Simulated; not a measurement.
# Sb started on a K site and Sb started on a K site in perovskite KNbO3, 40 atoms, charge 0

Wanted: geometry and frontier levels of the defect cell, compared across PBEsol, HSE06 and r²SCAN.

Method: density functional theory, PAW datasets, plane waves.

## (1) The starting cell

40 atoms (2 Sb, 6 K, 8 Nb, 24 O); a = 7.973 Å, b = 7.973 Å, c = 7.973 Å, α = 90.00°, β = 90.00°, γ = 90.00°. All atoms were shaken off their sites by about 0.02 Å along each axis. Defect site 1: (0.500, 0.500, 0.500). Defect site 2: (0.000, 0.000, 0.000).

Steps to follow: (2) PBEsol relaxation at the single k point (¼, ¼, ¼), on 8 threads of Intel Xeon 6975P-C; (3) HSE06 single point at the single k point (¼, ¼, ¼), on 8 threads of Intel Xeon 6975P-C; (4) r²SCAN single point at the single k point (¼, ¼, ¼), on 8 threads of Intel Xeon 6975P-C.

## (2) Relaxation of the positions (PBEsol)

Contents of in.yaml:

```yaml
crystal:
  lattice:
    - [7.972960, 0.000000, 0.000000]
    - [0.000000, 7.972960, 0.000000]
    - [0.000000, 0.000000, 7.972960]
  atoms:
    - { symbol: Sb, position: [0.000542, 0.996683, 0.997631] }
    - { symbol: Sb, position: [0.500829, 0.501462, 0.496261] }
    - { symbol: K, position: [0.003106, 0.999198, 0.497259] }
    - { symbol: K, position: [0.999943, 0.505744, 0.001520] }
    - { symbol: K, position: [0.995816, 0.497635, 0.495658] }
    - { symbol: K, position: [0.501734, 0.995265, 0.998015] }
    - { symbol: K, position: [0.498742, 0.000021, 0.500833] }
    - { symbol: K, position: [0.499600, 0.502723, 0.999608] }
    - { symbol: Nb, position: [0.250181, 0.253176, 0.248870] }
    - { symbol: Nb, position: [0.249379, 0.250878, 0.749127] }
    - { symbol: Nb, position: [0.246629, 0.748570, 0.249578] }
    - { symbol: Nb, position: [0.246756, 0.746629, 0.752434] }
    - { symbol: Nb, position: [0.752757, 0.247163, 0.250538] }
    - { symbol: Nb, position: [0.746431, 0.246936, 0.752139] }
    - { symbol: Nb, position: [0.751465, 0.747162, 0.249953] }
    - { symbol: Nb, position: [0.750593, 0.750290, 0.753431] }
    - { symbol: O, position: [0.252528, 0.249131, 0.003511] }
    - { symbol: O, position: [0.250749, 0.251840, 0.498439] }
    - { symbol: O, position: [0.247794, 0.747582, 0.999920] }
    - { symbol: O, position: [0.251087, 0.750791, 0.496745] }
    - { symbol: O, position: [0.749748, 0.249164, 0.000121] }
    - { symbol: O, position: [0.748872, 0.246422, 0.500407] }
    - { symbol: O, position: [0.748443, 0.753275, 0.999429] }
    - { symbol: O, position: [0.752557, 0.744750, 0.499194] }
    - { symbol: O, position: [0.997987, 0.246586, 0.250165] }
    - { symbol: O, position: [0.999294, 0.250481, 0.747597] }
    - { symbol: O, position: [0.999894, 0.751076, 0.249677] }
    - { symbol: O, position: [0.995699, 0.747346, 0.752543] }
    - { symbol: O, position: [0.499406, 0.251485, 0.246047] }
    - { symbol: O, position: [0.502777, 0.252891, 0.746690] }
    - { symbol: O, position: [0.501989, 0.748180, 0.251012] }
    - { symbol: O, position: [0.502630, 0.750062, 0.746311] }
    - { symbol: O, position: [0.248259, 0.002563, 0.253766] }
    - { symbol: O, position: [0.252047, 0.000071, 0.751022] }
    - { symbol: O, position: [0.253199, 0.503182, 0.249219] }
    - { symbol: O, position: [0.247694, 0.500701, 0.750944] }
    - { symbol: O, position: [0.751877, 0.998266, 0.250906] }
    - { symbol: O, position: [0.750306, 0.999814, 0.750021] }
    - { symbol: O, position: [0.748348, 0.497356, 0.254066] }
    - { symbol: O, position: [0.747730, 0.496399, 0.750719] }
  symmetry: { detect: false }
kpoints:
  mp_grid: { grid: [1, 1, 1], shift: [0.25, 0.25, 0.25] }
hamiltonian:
  xc: pbesol
scf:
  occupations: { method: fermi_dirac, width: 0.01 }
relax:
  f_tol: 0.03
  max_steps: 80
  escape_saddle: false
  adjacent_minimum: "off"
output:
  forces: true
  eigenvalues: true
  populations: true
```

On the command line:

```
$ dft run in.yaml --threads 8 --pin off --max-ram 13300MiB --runs-dir r --events-out ev --progress --plain
```

Log:

```text
Pseudopotentials: kind: paw
Functional definition: PBEsol
  exchange = pbesol_x
  correlation = pbesol_c
Crystal: 40 atoms, lattice volume = 506.826 Å³
Basis set: ecut = 420 eV, 9843 PW (Γ), exchange–correlation on 108×108×108 points (8 copies of the dense FFT grid, shifted against one another)
Bands: 206, of which v1, the nominal top of the filled ones, is band 166 counted from 1 (165 counted from 0)
Symmetry: 1 space group operations
k-points: 1
Non-local potential: Sb, projectors of the file, l = 0: 2, l = 1: 2, l = 2: 2, l = 3: 2
Non-local potential: K, projectors of the file, l = 0: 3, l = 1: 2, l = 2: 2
Non-local potential: Nb, projectors of the file, l = 0: 3, l = 1: 2, l = 2: 2, l = 3: 1
Non-local potential: O, projectors of the file, l = 0: 2, l = 1: 2, l = 2: 1
PAW form: soft (Blöchl's): semilocal exchange-correlation on the pseudo side does not see the compensation charge
PAW frozen core: Sb, regenerated for the run's functional, and the local potential with it (the file was generated under x = pbe(κ = 0.804, μ = 0.2195149727645171), c = pbe(β = 0.06672455060314922))
PAW frozen core: K, regenerated for the run's functional, and the local potential with it (the file was generated under x = pbe(κ = 0.804, μ = 0.2195149727645171), c = pbe(β = 0.06672455060314922))
PAW frozen core: Nb, regenerated for the run's functional, and the local potential with it (the file was generated under x = pbe(κ = 0.804, μ = 0.2195149727645171), c = pbe(β = 0.06672455060314922))
PAW frozen core: O, regenerated for the run's functional, and the local potential with it (the file was generated under x = pbe(κ = 0.804, μ = 0.2195149727645171), c = pbe(β = 0.06672455060314922))
PAW one-centre angular grid: Sb, 590 points (default); XC on 64 Gauss nodes
PAW one-centre angular grid: K, 110 points (default); XC on 64 Gauss nodes
PAW one-centre angular grid: Nb, 590 points (default); XC on 64 Gauss nodes
PAW one-centre angular grid: O, 110 points (default); XC on 64 Gauss nodes
Initial density: superposition of atomic densities (neutral atoms: chi_scale 0, normalization atom), corrected by the library's trained network
Initial wavefunctions: pseudopotential atomic-orbital guess
Functional: x = pbesol(κ = 0.804, μ = 0.12345679012345678), c = pbesol(β = 0.046)
SCF iter   1: F=—  HF=-71367.985748 eV  |F-HF|=—  |Δ(HF+E_count)|=         —  Δρ=2.11e-2  dr2=2.39e0  ethr=1.77e-3  ⟨swp⟩=6.0  Hψ=798  notcnv=0  defer=5
preconditioner: auto → Resta (q_TF=auto, 2.543 Å⁻¹)  ε∞=5.8  [insulator: Δε(μ)=0.023 eV  Ē_g=11.589 eV  σ=0.010 eV  W_gap=0.51  n_scr=146 (ndim 8)  ℏωp=25.3 eV  f_vac=0.010  D(μ)=116.05/eV (n_scr^D=2300)  ε∞_Penn≈5.8]
SCF iter   2: F=—  HF=-71367.594599 eV  |F-HF|=—  |Δ(HF+E_count)|=   3.91e-1  Δρ=7.54e-3  dr2=3.30e-1  ethr=7.20e-4  ⟨swp⟩=2.0  Hψ=245  notcnv=0  defer=30
preconditioner: auto → Kerker (q_TF=auto, 2.543 Å⁻¹)  [metal: Δε(μ)=0.017 eV  Ē_g=11.666 eV  σ=0.010 eV  W_gap=0.40  n_scr=146 (ndim 8)  ℏωp=25.3 eV  f_vac=0.009  D(μ)=144.29/eV (n_scr^D=3118)]
SCF iter   3: F=—  HF=-71367.535893 eV  |F-HF|=—  |Δ(HF+E_count)|=   5.87e-2  Δρ=3.85e-3  dr2=1.39e-1  ethr=9.94e-5  ⟨swp⟩=2.0  Hψ=260  notcnv=0  defer=30
SCF iter   4: F=—  HF=-71367.528886 eV  |F-HF|=—  |Δ(HF+E_count)|=   7.01e-3  Δρ=1.35e-3  dr2=1.37e-2  ethr=4.18e-5  ⟨swp⟩=1.0  Hψ=176  notcnv=0  defer=30
SCF iter   5: F=—  HF=-71367.530944 eV  |F-HF|=—  |Δ(HF+E_count)|=   2.06e-3  Δρ=7.18e-4  dr2=3.95e-3  ethr=4.11e-6  ⟨swp⟩=2.0  Hψ=262  notcnv=0  defer=30
SCF iter   6: F=—  HF=-71367.530648 eV  |F-HF|=—  |Δ(HF+E_count)|=   2.95e-4  Δρ=2.91e-4  dr2=8.49e-4  ethr=1.19e-6  ⟨swp⟩=2.0  Hψ=178  notcnv=0  defer=30
SCF iter   7: F=—  HF=-71367.530565 eV  |F-HF|=—  |Δ(HF+E_count)|=   8.36e-5  Δρ=1.41e-4  dr2=1.65e-4  ethr=2.56e-7  ⟨swp⟩=2.0  Hψ=180  notcnv=0  defer=30
SCF iter   8: F=—  HF=-71367.530546 eV  |F-HF|=—  |Δ(HF+E_count)|=   1.90e-5  Δρ=5.82e-5  dr2=2.60e-5  ethr=4.97e-8  ⟨swp⟩=2.0  Hψ=251  notcnv=0  defer=30
SCF iter   9: F=-71367.530538 eV  HF=-71367.530544 eV  |F-HF|=6.04e-6  |Δ(HF+E_count)|=   1.51e-6  Δρ=3.62e-5  dr2=9.45e-6  ethr=6.78e-9  ⟨swp⟩=10.0  Hψ=867  notcnv=0
SCF 1 converged in 9 iterations: F = -71367.530538 eV  dr2 = 9.45e-6
relax step   1: F+E_penalty+E_count = -71367.53053805 eV  Δ(F+E_penalty+E_count) = +0.000e0 eV  max|allowed force component| = 1.059e0 eV/Å  Δτ_max = 0.0000 Å  (9 SCF iters, dr2 threshold 2.25e-5 eV, accepted)
[... from here on, the SCF cycles and remarks between the steps are left out ...]
relax step   2: F+E_penalty+E_count = -71367.93337538 eV  Δ(F+E_penalty+E_count) = -4.028e-1 eV  max|allowed force component| = 7.128e-1 eV/Å  Δτ_max = 0.1710 Å  (10 SCF iters, dr2 threshold 7.00e-5 eV, accepted)
relax step   3: F+E_penalty+E_count = -71368.18221408 eV  Δ(F+E_penalty+E_count) = -2.488e-1 eV  max|allowed force component| = 7.173e-1 eV/Å  Δτ_max = 0.1166 Å  (9 SCF iters, dr2 threshold 3.18e-5 eV, accepted)
relax step   4: F+E_penalty+E_count = -71368.49708359 eV  Δ(F+E_penalty+E_count) = -3.149e-1 eV  max|allowed force component| = 1.164e0 eV/Å  Δτ_max = 0.1955 Å  (12 SCF iters, dr2 threshold 1.00e-4 eV, accepted)
relax step   5: F+E_penalty+E_count = -71368.84129042 eV  Δ(F+E_penalty+E_count) = -3.442e-1 eV  max|allowed force component| = 1.561e0 eV/Å  Δτ_max = 0.1951 Å  (9 SCF iters, dr2 threshold 1.00e-4 eV, accepted)
relax step   6: F+E_penalty+E_count = -71369.22415860 eV  Δ(F+E_penalty+E_count) = -3.829e-1 eV  max|allowed force component| = 1.091e0 eV/Å  Δτ_max = 0.2000 Å  (13 SCF iters, dr2 threshold 1.00e-4 eV, accepted)
relax step   7: F+E_penalty+E_count = -71369.56089769 eV  Δ(F+E_penalty+E_count) = -3.367e-1 eV  max|allowed force component| = 8.043e-1 eV/Å  Δτ_max = 0.2000 Å  (14 SCF iters, dr2 threshold 1.00e-4 eV, accepted)
relax step   8: F+E_penalty+E_count = -71369.85747227 eV  Δ(F+E_penalty+E_count) = -2.966e-1 eV  max|allowed force component| = 4.419e-1 eV/Å  Δτ_max = 0.1955 Å  (14 SCF iters, dr2 threshold 1.00e-4 eV, accepted)
relax step   9: F+E_penalty+E_count = -71369.97728469 eV  Δ(F+E_penalty+E_count) = -1.198e-1 eV  max|allowed force component| = 8.536e-1 eV/Å  Δτ_max = 0.2000 Å  (12 SCF iters, dr2 threshold 5.89e-5 eV, accepted)
relax step  10: F+E_penalty+E_count = -71370.16083530 eV  Δ(F+E_penalty+E_count) = -1.836e-1 eV  max|allowed force component| = 4.492e-1 eV/Å  Δτ_max = 0.0490 Å  (10 SCF iters, dr2 threshold 1.00e-4 eV, accepted)
relax step  11: F+E_penalty+E_count = -71370.40330096 eV  Δ(F+E_penalty+E_count) = -2.425e-1 eV  max|allowed force component| = 6.583e-1 eV/Å  Δτ_max = 0.2000 Å  (9 SCF iters, dr2 threshold 5.59e-5 eV, accepted)
relax step  12: F+E_penalty+E_count = -71370.62676900 eV  Δ(F+E_penalty+E_count) = -2.235e-1 eV  max|allowed force component| = 6.259e-1 eV/Å  Δτ_max = 0.1959 Å  (7 SCF iters, dr2 threshold 1.00e-4 eV, accepted)
relax step  13: F+E_penalty+E_count = -71370.76314700 eV  Δ(F+E_penalty+E_count) = -1.364e-1 eV  max|allowed force component| = 7.539e-1 eV/Å  Δτ_max = 0.1931 Å  (7 SCF iters, dr2 threshold 1.00e-4 eV, accepted)
relax step  14: F+E_penalty+E_count = -71370.92886031 eV  Δ(F+E_penalty+E_count) = -1.657e-1 eV  max|allowed force component| = 5.002e-1 eV/Å  Δτ_max = 0.1255 Å  (7 SCF iters, dr2 threshold 1.00e-4 eV, accepted)
relax step  15: F+E_penalty+E_count = -71370.96675125 eV  Δ(F+E_penalty+E_count) = -3.789e-2 eV  max|allowed force component| = 2.141e-1 eV/Å  Δτ_max = 0.0302 Å  (6 SCF iters, dr2 threshold 1.00e-4 eV, accepted)
relax step  16: F+E_penalty+E_count = -71370.97075319 eV  Δ(F+E_penalty+E_count) = -4.002e-3 eV  max|allowed force component| = 2.083e-1 eV/Å  Δτ_max = 0.0345 Å  (6 SCF iters, dr2 threshold 8.40e-6 eV, accepted)
relax step  17: F+E_penalty+E_count = -71370.97534684 eV  Δ(F+E_penalty+E_count) = -4.594e-3 eV  max|allowed force component| = 6.767e-2 eV/Å  Δτ_max = 0.0183 Å  (6 SCF iters, dr2 threshold 7.95e-6 eV, accepted)
relax step  18: F+E_penalty+E_count = -71370.97603952 eV  Δ(F+E_penalty+E_count) = -6.927e-4 eV  max|allowed force component| = 4.859e-2 eV/Å  Δτ_max = 0.0055 Å  (7 SCF iters, accepted)
relax step  19: F+E_penalty+E_count = -71370.97634010 eV  Δ(F+E_penalty+E_count) = -3.006e-4 eV  max|allowed force component| = 1.465e-2 eV/Å  Δτ_max = 0.0021 Å  (6 SCF iters, accepted)
SCF converged after 6 iterations
Free energy (F): -71370.976340 eV
Harris-Foulkes:  -71370.976340 eV  (|F-HF|=7.97e-9)
Internal energy: -71370.976340 eV  (E = F + TS)
E sigma→0 (E₀):  -71370.976340 eV
Entropy (-TS):   -0.000000 eV (-0.000 meV/atom)
Fermi energy:    11.996471 eV
--- Per-component energies (eV) ---
  E_band       = -1765.120090
  E_kinetic    = 9325.195731
  E_local      = -21110.652525  (includes V_loc(G=0)·N_el)
  E_nonlocal   = 2911.115610
  E_hartree    = 7563.941811
  E_xc         = -4235.566158
  E_vxc        = -5139.467746  (∫ρ·V_xc dr)
  E_paw        = -41359.153729  (= ΣΔE_a)
  E_vpaw       = -2879.251384  (= ΣTr[D̂ρ^β])
  E_aug_tail   = 0.058694  (compensation charges beyond the density's cutoff)
  E_ewald      = -24469.583379
  E_core_change = 3.667606  (= ΣΔE_core)
  E_smearing   = -0.000000  (= −TS)
  E_closure    = 0.000000  (closes the sum)
  Σ components = -71370.976340   (vs F -71370.976340, Δ=0.00e0)
--- Forces (eV/Å), atoms counted from 1 ---
  atom   1  Sb    -0.00029597    -0.00122898    -0.00162947
  atom   2  Sb     0.00262493    -0.00038408     0.00717767
  atom   3  K     -0.00042090    -0.00088236     0.00093005
  atom   4  K     -0.00082055     0.00004355     0.00037312
  atom   5  K      0.00086341    -0.00101207     0.00044155
  atom   6  K      0.00025076    -0.00157965     0.00129082
  atom   7  K      0.00029549     0.00007542     0.00058228
  atom   8  K      0.00027596     0.00065329     0.00181389
  atom   9  Nb     0.00263666     0.00293165     0.00354984
  atom  10  Nb     0.00125473    -0.00110961    -0.00061348
  atom  11  Nb    -0.00440580    -0.00762217     0.00644025
  atom  12  Nb    -0.00861590    -0.00046414     0.00868463
  atom  13  Nb    -0.00484691    -0.00257177     0.00728600
  atom  14  Nb    -0.00023274    -0.00592311    -0.00292088
  atom  15  Nb    -0.01083238    -0.00097743    -0.00489652
  atom  16  Nb    -0.00160399     0.00175963     0.01464824
  atom  17  O      0.00209628     0.00219315    -0.00129757
  atom  18  O     -0.00309616    -0.00134691    -0.00268876
  atom  19  O     -0.00275463    -0.00289115    -0.00654055
  atom  20  O      0.00545072    -0.00047106    -0.00928695
  atom  21  O     -0.00102217     0.00135561    -0.00276276
  atom  22  O      0.00346211    -0.00254917    -0.00019252
  atom  23  O      0.00513417    -0.00104733    -0.00493975
  atom  24  O     -0.00546981    -0.00298213    -0.00300630
  atom  25  O      0.00097845     0.00053146    -0.00024592
  atom  26  O     -0.00265624     0.00235845     0.00008362
  atom  27  O      0.00848039     0.00029898     0.00217741
  atom  28  O      0.00380989    -0.00157101    -0.00430651
  atom  29  O     -0.00088838    -0.00078343    -0.00030676
  atom  30  O     -0.00051966     0.00007892    -0.00055720
  atom  31  O      0.00470476     0.00235321    -0.00425409
  atom  32  O      0.00380360     0.00100962    -0.00028023
  atom  33  O      0.00000367     0.00189808    -0.00117848
  atom  34  O     -0.00292863     0.00062284     0.00374557
  atom  35  O      0.00336473     0.00529720     0.00326357
  atom  36  O      0.00155710     0.00422637    -0.00176983
  atom  37  O      0.00420102     0.00410191    -0.00206747
  atom  38  O      0.00229874     0.00401735     0.00067419
  atom  39  O     -0.00173607     0.00292034     0.00028737
  atom  40  O     -0.00431067    -0.00140179    -0.00762343
  max |Σ_I F_I| component: 9.00e-5 eV/Å
--- Band table (eV) ---
  k-point 0: bands = [... 154 lower levels ..., "7.9453", "7.9567", "8.2709", "8.2914", "8.3401", "8.4332", "8.5893", "8.6464", "8.7546", "8.8585", "11.7808", "11.8206", "12.1787", "12.1803", "12.2059", "12.2827", "12.9892", "12.9983", "13.0119", "13.1500", "13.1604", "13.2335", "13.3115", "13.4620", ... 28 higher levels ...]
--- Relaxed structure (19 steps of the walk, 19 accepted, 0 SCFs on fresh bases) ---
  F+E_penalty+E_count = -71370.97634010 eV   max|allowed force component| = 1.465e-2 eV/Å
  atoms:
    - { symbol: Sb, position: [0.08239528700563802, 1.0002539354238564, 1.0005973086441022] }
    - { symbol: Sb, position: [0.5824000226292548, 0.500422552029485, 0.5005407650728896] }
    - { symbol: K, position: [0.0049564560625920875, 0.9996497302979358, 0.4999400371540061] }
[... 1 atom left out ...]
    - { symbol: K, position: [1.013458485372812, 0.49955220626603075, 0.4997878870734603] }
[... 3 atoms left out ...]
    - { symbol: Nb, position: [0.26125823595693637, 0.25918415322247323, 0.2594735007797276] }
[... 7 atoms left out ...]
    - { symbol: O, position: [0.21758331468645836, 0.23025888436045658, -0.0008611068667706446] }
    - { symbol: O, position: [0.2504937619505396, 0.24765274487553215, 0.4991867802069846] }
[... 6 atoms left out ...]
    - { symbol: O, position: [0.9936472674820847, 0.2580135745649901, 0.25853072823010925] }
[... 3 atoms left out ...]
    - { symbol: O, position: [0.4930390970205755, 0.2378397260394429, 0.2379576547351586] }
[... 3 atoms left out ...]
    - { symbol: O, position: [0.21766080331676216, -0.0011932061787482994, 0.2307973621589613] }
[... 1 atom left out ...]
    - { symbol: O, position: [0.25010506180915043, 0.49883506604158717, 0.24771287188512175] }
[... 5 atoms left out; the next input holds them all, rounded ...]
--- Löwdin populations: 40 sites ---
  site symbol       q [e]
     0     Sb     13.5932
     1     Sb     13.5932
     2      K      8.2043
     3      K      8.2043
     4      K      8.2125
     5      K      8.2125
     6      K      8.2043
     7      K      8.2043
     8     Nb     11.6906
     9     Nb     11.7233
    10     Nb     11.7235
    11     Nb     11.6949
    12     Nb     11.6950
    13     Nb     11.7234
    14     Nb     11.7234
    15     Nb     11.6905
    16      O      6.7502
    17      O      6.6166
    18      O      6.7485
    19      O      6.6161
    20      O      6.6156
    21      O      6.7487
    22      O      6.6171
    23      O      6.7500
    24      O      6.6593
    25      O      6.6595
    26      O      6.6590
    27      O      6.6645
    28      O      6.6647
    29      O      6.6594
    30      O      6.6591
    31      O      6.6593
    32      O      6.7501
    33      O      6.7485
    34      O      6.6169
    35      O      6.6163
    36      O      6.6161
    37      O      6.6170
    38      O      6.7486
    39      O      6.7500
  spilling = 0.005107 (of n_electrons = 332.000000)
```

Wall time 35 s (8 threads of Intel Xeon 6975P-C, shared host); peak memory 1.1 GiB.

Recorded steps of the relaxation:

```csv
accepted step,energy change (eV),largest force component (eV/Å),SCF cycles
1,0.000,1.059,9
2,-0.403,0.713,10
3,-0.652,0.717,9
4,-0.967,1.164,12
5,-1.311,1.561,9
6,-1.694,1.091,13
7,-2.030,0.804,14
8,-2.327,0.442,14
9,-2.447,0.854,12
10,-2.630,0.449,10
11,-2.873,0.658,9
12,-3.096,0.626,7
13,-3.233,0.754,7
14,-3.398,0.500,7
15,-3.436,0.214,6
16,-3.440,0.208,6
17,-3.445,0.068,6
18,-3.446,0.049,7
19,-3.446,0.015,6
```

Largest shifts, less the median shift:

```csv
atom,shift (Å),dx,dy,dz
Sb1,0.655,0.654,0.031,0.021
Sb2,0.653,0.652,-0.006,0.032
O17,0.316,-0.277,-0.148,-0.037
O22,0.307,-0.248,0.181,-0.004
O33,0.306,-0.242,-0.028,-0.186
O34,0.305,-0.271,0.000,0.140
O24,0.295,-0.273,-0.112,-0.003
O19,0.291,-0.235,0.172,0.000
```

Distances from the placed atom Sb2:

```csv
atom,before (Å),after (Å),own shift (Å)
O24,2.791,2.129,0.298
O40,2.827,2.130,0.287
O22,2.837,2.138,0.307
O39,2.761,2.139,0.272
O32,2.811,2.989,0.134
O31,2.774,3.018,0.146
O30,2.813,3.024,0.172
O29,2.820,3.045,0.136
```

At the single k point (¼, ¼, ¼) the filled levels end at 11.821 eV and the empty ones begin at 12.179 eV, a spacing of 0.36 eV.

(Continued in part 2 of 3.)
